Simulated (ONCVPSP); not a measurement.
**Titanium: generating and testing an ONCV potential**

Aim: build the potential from the settings below, then test how well it stands in for the atom: other configurations, scattering, ghost states and the plane-wave cutoff that it needs.

Method: ONCVPSP 4.0.1.1 (patched build), PBE, scalar-relativistic.

**1. Starting point**

Typed settings, in words:

```
element                 : titanium (Ti, Z = 22)
type                    : optimised norm-conserving Vanderbilt (ONCV)
frozen core             : [Ne]
valence charge          : 12
reference configuration : 3s2 3p6 3d1 (charge +3)
partial waves           : 3s: rc 1.00 bohr, ncon 4, nbas 7, qcut 8.2 1/bohr, 2 projectors, debl 2.4 Ha; 3p: rc 1.35 bohr, ncon 4, nbas 8, qcut 12.7 1/bohr, 2 projectors, debl 3.3 Ha; 3d: rc 1.70 bohr, ncon 4, nbas 8, qcut 9.7 1/bohr, 3 projectors, debl 1.7 Ha
local potential         : polynomial inside 0.95 bohr (lpopt 5, dvloc0 0 Ha)
core correction         : not asked for
```

The outer shells as boxes (Hund's rule for the drawing; the calculation is spin-unpolarised):

```
[Ne] core
3s [↑↓]
3p [↑↓][↑↓][↑↓]
3d [↑ ][  ][  ][  ][  ]
```

An earlier all-electron run gives the scale for the radii.

All-electron outer shells of the reference configuration (PBE, scalar-relativistic, ld1.x):

```csv
shell,level (eV),outermost node (bohr),outermost maximum (bohr)
3s,-95.04,0.40,0.87
3p,-70.92,0.37,0.89
3d,-34.69,–,0.92
4s,-26.44,1.20,2.39
4p,-20.90,1.30,2.67
```

**2. Generation**

Input file Ti.dat:

```
# ATOM AND REFERENCE CONFIGURATION
# atsym  z   nc   nv     iexc    psfile
  Ti 22.00    3    3        4      upf
#
#   n    l    f
    1    0    2.00
    2    0    2.00
    2    1    6.00
    3    0    2.00
    3    1    6.00
    3    2    1.00
#
# PSEUDOPOTENTIAL AND OPTIMIZATION
# lmax
    2
#
#   l,   rc,      ep,       ncon, nbas, qcut
    0    1.00    0.00    4    7    8.20
    1    1.35    0.00    4    8   12.70
    2    1.70    0.00    4    8    9.70
#
# LOCAL POTENTIAL
# lloc, lpopt,  rc(5),   dvloc0
    4    5    0.95    0.00
#
# VANDERBILT-KLEINMAN-BYLANDER PROJECTORs
# l, nproj, debl
    0    2    2.40
    1    2    3.30
    2    3    1.70
#
# MODEL CORE CHARGE
# icmod, fcfact, rcfact
    0    0.00    0.00
#
# LOG DERIVATIVE ANALYSIS
# epsh1, epsh2, depsh
   -5.00    5.00    0.04
#
# OUTPUT GRID
# rlmax, drl
    6.00    0.01
#
# TEST CONFIGURATIONS
# ncnf
    4
# nvcnf
#   n    l    f
    4
    3    0    2.00
    3    1    6.00
    3    2    2.00
    4    0    2.00
#
    4
    3    0    2.00
    3    1    6.00
    3    2    2.00
    4    0    1.00
#
    3
    3    0    2.00
    3    1    6.00
    3    2    2.00
#
    3
    3    0    2.00
    3    1    6.00
    3    2    0.00
#
```

The run is started by

```console
$ oncvpsp.x < Ti.dat > Ti.out
```

Output in Ti.out (without the consistency checks and plot data):

```text
ONCVPSP  (Optimized Norm-Conservinng Vanderbilt PSeudopotential)
scalar-relativistic version 4.0.1.1, modified

#   n    l    f        energy (Ha)
    1    0    2.00    -1.8015989E+02
    2    0    2.00    -2.0981423E+01
    2    1    6.00    -1.7574091E+01
    3    0    2.00    -3.4927891E+00
    3    1    6.00    -2.6063277E+00
    3    2    1.00    -1.2748653E+00

Reference configufation results
  iterations    22
  all-electron total energy (Ha)   -8.51805360D+02

Begin loop to  construct optimized pseudo wave functions
and semi-local pseudopoentials for all angular momenta

WARNING wellstate: negative energy specified for n= 4 l=  0
WARNING scattering state with energy  0.25000000
WARNING will be used for the first projector

   Wellstate for l =  0  n =  6
     eigenvalue =   0.2500
     asymptotic potential =   0.7500
     half-point radius =  5.4556

Calculating optimized projector #   1

 for l=   0

    Fraction of norm inside rc  0.554522
    Optimizing pswf for qcut=   8.22 a_B^-1,  ecut=  33.78 Ha
    Residual kinetic energy error=  1.57D-03 Ha

    Energy error per electron        Cutoff
         Ha          eV             Ha
         0.01000     0.27211       26.97
         0.00100     0.02721       36.97
         0.00010     0.00272      107.01
         0.00001     0.00027      127.99

Calculating optimized projector #   2

 for l=   0

    Fraction of norm inside rc  0.018277
    Optimizing pswf for qcut=   8.22 a_B^-1,  ecut=  33.78 Ha
    Residual kinetic energy error=  1.91D-04 Ha

    Energy error per electron        Cutoff
         Ha          eV             Ha
         0.01000     0.27211       18.10
         0.00100     0.02721       28.00
         0.00010     0.00272       36.72
         0.00001     0.00027       99.57

   Wellstate for l =  1  n =  6
     eigenvalue =   0.6937
     asymptotic potential =   1.1937
     half-point radius =  4.6215

Calculating optimized projector #   1

 for l=   1

    Fraction of norm inside rc  0.786041
    Optimizing pswf for qcut=  12.71 a_B^-1,  ecut=  80.83 Ha
    Residual kinetic energy error=  8.82D-09 Ha

    Energy error per electron        Cutoff
         Ha          eV             Ha
         0.01000     0.27211       14.73
         0.00100     0.02721       30.16
         0.00010     0.00272       44.36
         0.00001     0.00027       53.96

Calculating optimized projector #   2

 for l=   1

    Fraction of norm inside rc  0.026401
    Optimizing pswf for qcut=  12.71 a_B^-1,  ecut=  80.83 Ha
    Residual kinetic energy error=  1.32D-09 Ha

    Energy error per electron        Cutoff
         Ha          eV             Ha
         0.01000     0.27211       11.96
         0.00100     0.02721       16.98
         0.00010     0.00272       37.83
         0.00001     0.00027       51.01

   Wellstate for l =  2  n =  5
     eigenvalue =   0.4251
     asymptotic potential =   0.9251
     half-point radius =  3.8976

   Wellstate for l =  2  n =  6
     eigenvalue =   2.1251
     asymptotic potential =   2.6251
     half-point radius =  3.5142

Calculating optimized projector #   1

 for l=   2

    Fraction of norm inside rc  0.796820
    Optimizing pswf for qcut=   9.70 a_B^-1,  ecut=  47.06 Ha
    Residual kinetic energy error=  3.84D-07 Ha

    Energy error per electron        Cutoff
         Ha          eV             Ha
         0.01000     0.27211       27.73
         0.00100     0.02721       33.71
         0.00010     0.00272       38.49
         0.00001     0.00027       42.29

Calculating optimized projector #   2

 for l=   2

    Fraction of norm inside rc  0.063622
    Optimizing pswf for qcut=   9.70 a_B^-1,  ecut=  47.06 Ha
    Residual kinetic energy error=  1.38D-06 Ha

    Energy error per electron        Cutoff
         Ha          eV             Ha
         0.01000     0.27211       25.74
         0.00100     0.02721       33.27
         0.00010     0.00272       39.05
         0.00001     0.00027       43.48

Calculating optimized projector #   3

 for l=   2

    Fraction of norm inside rc  0.074549
    Optimizing pswf for qcut=   9.70 a_B^-1,  ecut=  47.06 Ha
    Residual kinetic energy error=  1.02D-05 Ha

    Energy error per electron        Cutoff
         Ha          eV             Ha
         0.01000     0.27211       29.29
         0.00100     0.02721       36.77
         0.00010     0.00272       42.49
         0.00001     0.00027       47.69

Construct Vanderbilt / Kleinmman-Bylander projectors

B matrix Hermiticity error, ll=   0
   1   2    2.3766E-04

  Orthonormal projector coefficients  1.6759E+01  1.7541E+00

B matrix Hermiticity error, ll=   1
   1   2    1.9450E-04

  Orthonormal projector coefficients  7.0567E+00  1.1623E+00

B matrix Hermiticity error, ll=   2
   1   2   -8.5152E-05
   1   3    1.1684E-04
   2   3    4.0953E-05

  Orthonormal projector coefficients -6.4017E+00 -2.6303E+00 -8.1318E-01

Pseudoatom total energy  -56.146638

Diagnostic tests using Vanderbilt-Kleinman-Bylander pseudopotentials
  1 or more projectors used as specified by nproj input data

   l    rcore       rmatch      e in        delta e   norm test  slope test

   0   1.0040073   1.0344911  -3.4927891  -0.0000446   1.0001251   1.0001768
   0   1.0040073   1.0344911   0.2500000   0.0000038   1.0004212   1.0004212

   1   1.3540537   1.3951657  -2.6063277  -0.0000099   1.0000985   1.0001204
   1   1.3540537   1.3951657   0.6936723   0.0000479   1.0002831   1.0002831

   2   1.7098465   1.7617612  -1.2748653  -0.0000057   1.0000682   1.0000756
   2   1.7098465   1.7617612   0.4251347   0.0000199   1.0001593   1.0001593
   2   1.7098465   1.7617612   2.1251347   0.0000407   1.0002404   1.0002404

 Testing for bound ghosts
   n   l    E NL Schr. Eq   E Basis Diag.   E Cutoff

   1   0       -3.492834       -3.491052    185.93

   2   1       -2.606338       -2.606225    165.21

   3   2       -1.274871       -1.274599    151.71

 Testing for highly-localized positive-energy ghosts
       l    <radius>/rc     E Basis Diag.   E Cutoff

Test configuration 0

   n   l     f        eae           eps        diff
   1   0  2.0000 -180.15988853
   2   0  2.0000  -20.98142276
   2   1  6.0000  -17.57409133
   3   0  2.0000   -3.49278910   -3.49283373   -4.46D-05
   3   1  6.0000   -2.60632768   -2.60633759   -9.91D-06
   3   2  1.0000   -1.27486526   -1.27487099   -5.73D-06

    Total energies and differences
      AE_ref= -8.51805360D+02  AE_tst= -8.51805360D+02  dif=  0.00D+00
      PS_ref= -5.61466381D+01  PS_tst= -5.61466381D+01  dif=  0.00D+00
      PSP excitation error=  0.00D+00

Test configuration 1

   n   l     f        eae           eps        diff
   1   0  2.0000 -178.92814636
   2   0  2.0000  -19.73206107
   2   1  6.0000  -16.32622220
   3   0  2.0000   -2.30174004   -2.30246330   -7.23D-04
   3   1  6.0000   -1.42810959   -1.42820027   -9.07D-05
   3   2  2.0000   -0.15651097   -0.15815393   -1.64D-03
   4   0  2.0000   -0.16415853   -0.16391632    2.42D-04

    Total energies and differences
      AE_ref= -8.51805360D+02  AE_tst= -8.53564434D+02  dif= -1.76D+00
      PS_ref= -5.61466381D+01  PS_tst= -5.79070578D+01  dif= -1.76D+00
      PSP excitation error=  1.35D-03

Test configuration 2

   n   l     f        eae           eps        diff
   1   0  2.0000 -179.19977875
   2   0  2.0000  -19.99822907
   2   1  6.0000  -16.59286259
   3   0  2.0000   -2.56945398   -2.57058213   -1.13D-03
   3   1  6.0000   -1.69605428   -1.69645047   -3.96D-04
   3   2  2.0000   -0.41776036   -0.41985131   -2.09D-03
   4   0  1.0000   -0.38038938   -0.38008629    3.03D-04

    Total energies and differences
      AE_ref= -8.51805360D+02  AE_tst= -8.53294436D+02  dif= -1.49D+00
      PS_ref= -5.61466381D+01  PS_tst= -5.76373128D+01  dif= -1.49D+00
      PSP excitation error=  1.60D-03

Test configuration 3

   n   l     f        eae           eps        diff
   1   0  2.0000 -179.52514372
   2   0  2.0000  -20.31618171
   2   1  6.0000  -16.91144416
   3   0  2.0000   -2.88664728   -2.88830183   -1.65D-03
   3   1  6.0000   -2.01257144   -2.01337867   -8.07D-04
   3   2  2.0000   -0.72322626   -0.72592087   -2.69D-03

    Total energies and differences
      AE_ref= -8.51805360D+02  AE_tst= -8.52795674D+02  dif= -9.90D-01
      PS_ref= -5.61466381D+01  PS_tst= -5.71388393D+01  dif= -9.92D-01
      PSP excitation error=  1.89D-03

Test configuration 4

   n   l     f        eae           eps        diff
   1   0  2.0000 -180.91621860
   2   0  2.0000  -21.77652723
   2   1  6.0000  -18.36635555
   3   0  2.0000   -4.18692078   -4.17903040    7.89D-03
   3   1  6.0000   -3.28586975   -3.27932784    6.54D-03

    Total energies and differences
      AE_ref= -8.51805360D+02  AE_tst= -8.50214658D+02  dif=  1.59D+00
      PS_ref= -5.61466381D+01  PS_tst= -5.45607975D+01  dif=  1.59D+00
      PSP excitation error=  4.86D-03
```

It took 6 s on 1 thread of Neoverse-N1, shared host.

The projector energies used in the s channel were -3.493, 0.250 Ha; the program set a typed value aside.

Partial waves on a coarse radial grid (AE all-electron, PS pseudo):

```
r (bohr)    3p AE   3p PS   3d AE   3d PS
   0.085  -0.3469  0.0240  0.0250  0.0039
   0.170  -0.5406  0.0939  0.1203  0.0298
   0.255  -0.4096  0.2040  0.2581  0.0930
   0.340  -0.1121  0.3445  0.4048  0.1984
   0.425   0.2205  0.5020  0.5392  0.3387
   0.510   0.5163  0.6603  0.6517  0.4975
   0.595   0.7472  0.8037  0.7400  0.6535
   0.680   0.9083  0.9190  0.8046  0.7871
   0.765   1.0044  0.9977  0.8463  0.8842
   0.850   1.0471  1.0376  0.8683  0.9397
   0.935   1.0480  1.0413  0.8738  0.9558
   1.020   1.0187  1.0153  0.8663  0.9411
   1.105   0.9687  0.9674  0.8486  0.9062
   1.190   0.9056  0.9053  0.8234  0.8613
   1.275   0.8354  0.8353  0.7928  0.8138
   1.360   0.7623  0.7623  0.7583  0.7678
   1.445   0.6895  0.6894  0.7214  0.7246
   1.530   0.6191  0.6190  0.6832  0.6838
   1.615   0.5524  0.5524  0.6444  0.6444
   1.700   0.4903  0.4903  0.6058  0.6057
   1.785   0.4333  0.4333  0.5678  0.5678
   1.870   0.3814  0.3814  0.5308  0.5308
   1.955   0.3347  0.3346  0.4951  0.4950
   2.040   0.2927  0.2927  0.4607  0.4607
   2.125   0.2554  0.2553  0.4279  0.4279
   2.210   0.2222  0.2222  0.3967  0.3967
```

**3. Transferability, from the output's test configurations**

Excitation and ionisation energies from 3s2 3p6 3d1, with the error of the potential.

| valence configuration | charge | ΔE all-electron (eV) | error AE − PS (meV) |
| --- | --- | --- | --- |
| 3s2 3p6 3d2 4s2 | 0 | -47.867 | +37 |
| 3s2 3p6 3d2 4s1 | +1 | -40.520 | +44 |
| 3s2 3p6 3d2 | +2 | -26.948 | +51 |
| 3s2 3p6 3d0 | +4 | 43.285 | +132 |

**4. Does it scatter like the atom?**

Taken from the files of the generation run. The phase is arctan(r·R′/R) of the radial function R, unwrapped, with energies in Ha. A pole is an energy at which the radial function vanishes at the test radius. The pseudo phase is shifted by a multiple of π to meet the all-electron one at the reference energy. Levels narrower than the energy grid can be missing from the poles. The last column is the largest difference on the grid between −0.5 and +0.5 Ha.

| channel | radius (bohr) | reference (Ha) | poles AE | poles PS | window around the reference with phases within 0.05 rad (Ha) | largest difference near zero (rad) |
| --- | --- | --- | --- | --- | --- | --- |
| s | 1.02 | -3.49 | 1.86 | 1.86 | the whole range | 0.000 |
| p | 1.37 | -2.61 | -1.20 | -1.20 | the whole range | 0.000 |
| d | 1.73 | -1.27 | -0.70 | -0.70 | the whole range | 0.000 |

Phases (rad) along the scan:

```
E (Ha)    p AE    p PS    s AE    s PS
 -4.96   0.950   0.950  -0.436  -0.436
 -4.48   0.760   0.760  -0.689  -0.689
 -4.00   0.386   0.385  -0.886  -0.886
 -3.52  -0.282  -0.282  -1.034  -1.034
 -3.04  -0.897  -0.897  -1.146  -1.146
 -2.56  -1.222  -1.222  -1.231  -1.231
 -2.08  -1.396  -1.396  -1.298  -1.298
 -1.60  -1.504  -1.504  -1.352  -1.352
 -1.12  -1.582  -1.582  -1.397  -1.397
 -0.64  -1.645  -1.645  -1.435  -1.435
 -0.16  -1.703  -1.703  -1.467  -1.467
  0.32  -1.762  -1.762  -1.496  -1.496
  0.80  -1.829  -1.829  -1.521  -1.521
  1.28  -1.912  -1.912  -1.545  -1.545
  1.76  -2.027  -2.027  -1.566  -1.566
  2.24  -2.206  -2.206  -1.587  -1.587
  2.72  -2.513  -2.514  -1.606  -1.607
  3.20  -3.026  -3.029  -1.625  -1.626
  3.68  -3.603  -3.608  -1.644  -1.645
  4.16  -3.989  -3.993  -1.663  -1.664
  4.64  -4.207  -4.210  -1.682  -1.684
```

**5. Convergence and ghost test**

From the same output: the cutoffs (Ha) at which the residual kinetic energy of the hardest occupied pseudo-wave falls to 1 and 0.1 mHa per electron are 37 Ha and 107 Ha.

The program's own ghost test: no bound ghost flagged; no localised positive-energy state flagged.

Cutoff (Ha) at which the first wave of each channel reaches a given error (Ha per electron):

```
  error      s     p     d
1.0e-02   27.0  14.7  27.7
3.2e-03   31.1  17.3  30.9
1.0e-03   37.0  30.2  33.7
3.2e-04   85.5  38.3  36.3
1.0e-04  107.0  44.4  38.5
3.2e-05  118.6  49.5  40.8
1.0e-05  128.0  54.0  42.3
```

**6. Summary of results**

| quantity | value |
| --- | --- |
| cutoffs for 1 and 0.1 mHa per electron, occupied waves | 37 Ha and 107 Ha |
| bound ghosts | none found |
| GHOST(+) flags | none at low energy |
| largest test error (AE − PS) | +132 meV, for 3s2 3p6 3d0 |
| largest phase difference near zero energy, channels read | 0.000 rad |
| projector energies reset by the program | s: -3.493, 0.250 Ha |

**Reading.** The worst unpolarised test, 3s2 3p6 3d0, is off by 132 meV on 43.3 eV; by total energies transferability rates as poor. By its cutoff, 37 Ha for the looser tolerance, it is hard. The tighter tolerance needs 107 Ha, and converged work needs a cutoff nearer that. The program's ghost test flags no bound state. Near zero energy the phases of the channels with partial waves agree within 0.001 rad.
